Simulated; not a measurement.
# CsBiP: the cost of one run

Computed with an electronic-structure code (DFT PBE, scalar-relativistic, plane waves, PAW, unless a step's input says otherwise).

**1. The structure to begin with**

It takes space group P4/nmm (No. 129, tetragonal). Conventional cell: a = 4.954 Å, b = 4.954 Å, c = 7.900 Å, α = 90.00°, β = 90.00°, γ = 90.00°. Around Cs (site symmetry 4mm) lie 4 Bi at 3.60 Å and 5 P at 3.64 to 3.67 Å. Bi (site symmetry -4m2) is surrounded by 4 P at 2.96 Å. Around P (site symmetry 4mm) lie 4 Bi at 2.96 Å and 5 Cs at 3.64 to 3.67 Å.

As a file:

```xyz
6
Lattice="4.9540 0.0000 0.0000 0.0000 4.9540 0.0000 0.0000 0.0000 7.9004" Properties=species:S:1:pos:R:3 pbc="T T T"
Cs    2.4770    0.0000    5.2933
Cs    0.0000    2.4770    2.6071
Bi    0.0000    0.0000    0.0000
Bi    2.4770    2.4770    0.0000
P     2.4770    0.0000    1.6243
P     0.0000    2.4770    6.2761
```

(A quick probe on a coarse mesh, which set the mesh and smearing, is not shown.)

**3. Rough relaxation on the coarse mesh**

input.yaml

```yaml
crystal:
  lattice:
    - [4.9539878362, 0.0, 0.0]
    - [0.0, 4.9539878362, 0.0]
    - [0.0, 0.0, 7.9003769646]
  atoms:
    - { symbol: Cs, position: [0.5, 0.0, 0.67] }
    - { symbol: Cs, position: [0.0, 0.5, 0.33] }
    - { symbol: Bi, position: [0.0, 0.0, 0.0] }
    - { symbol: Bi, position: [0.5, 0.5, 0.0] }
    - { symbol: P, position: [0.5, 0.0, 0.2056] }
    - { symbol: P, position: [0.0, 0.5, 0.7944] }
basis:
  ecutwfc: 420
kpoints:
  mp_grid: { grid: [4, 4, 2] }
hamiltonian:
  xc: pbe
scf:
  occupations: { method: gaussian, width: 0.1 }
  lower_state_search: "off"
output:
  forces: true
  stress: true
  eigenvalues: true
relax:
  adjacent_minimum: "off"
  f_tol: 0.04
  max_steps: 70
  cell: { stress_tol: 0.4 }
```

Started as:

```
$ dft run input.yaml --threads 1 --pin off --max-ram 2560MiB --backend cpu --events-out ev --progress --plain --runs-dir out
```

**Question.** How long does this run take on 1 thread of Intel Xeon Platinum 8259CL at 2.50GHz (Skylake/Cascade Lake), shared host, and how much memory does it need?

About 60 s, with a peak of 0.56 GiB.
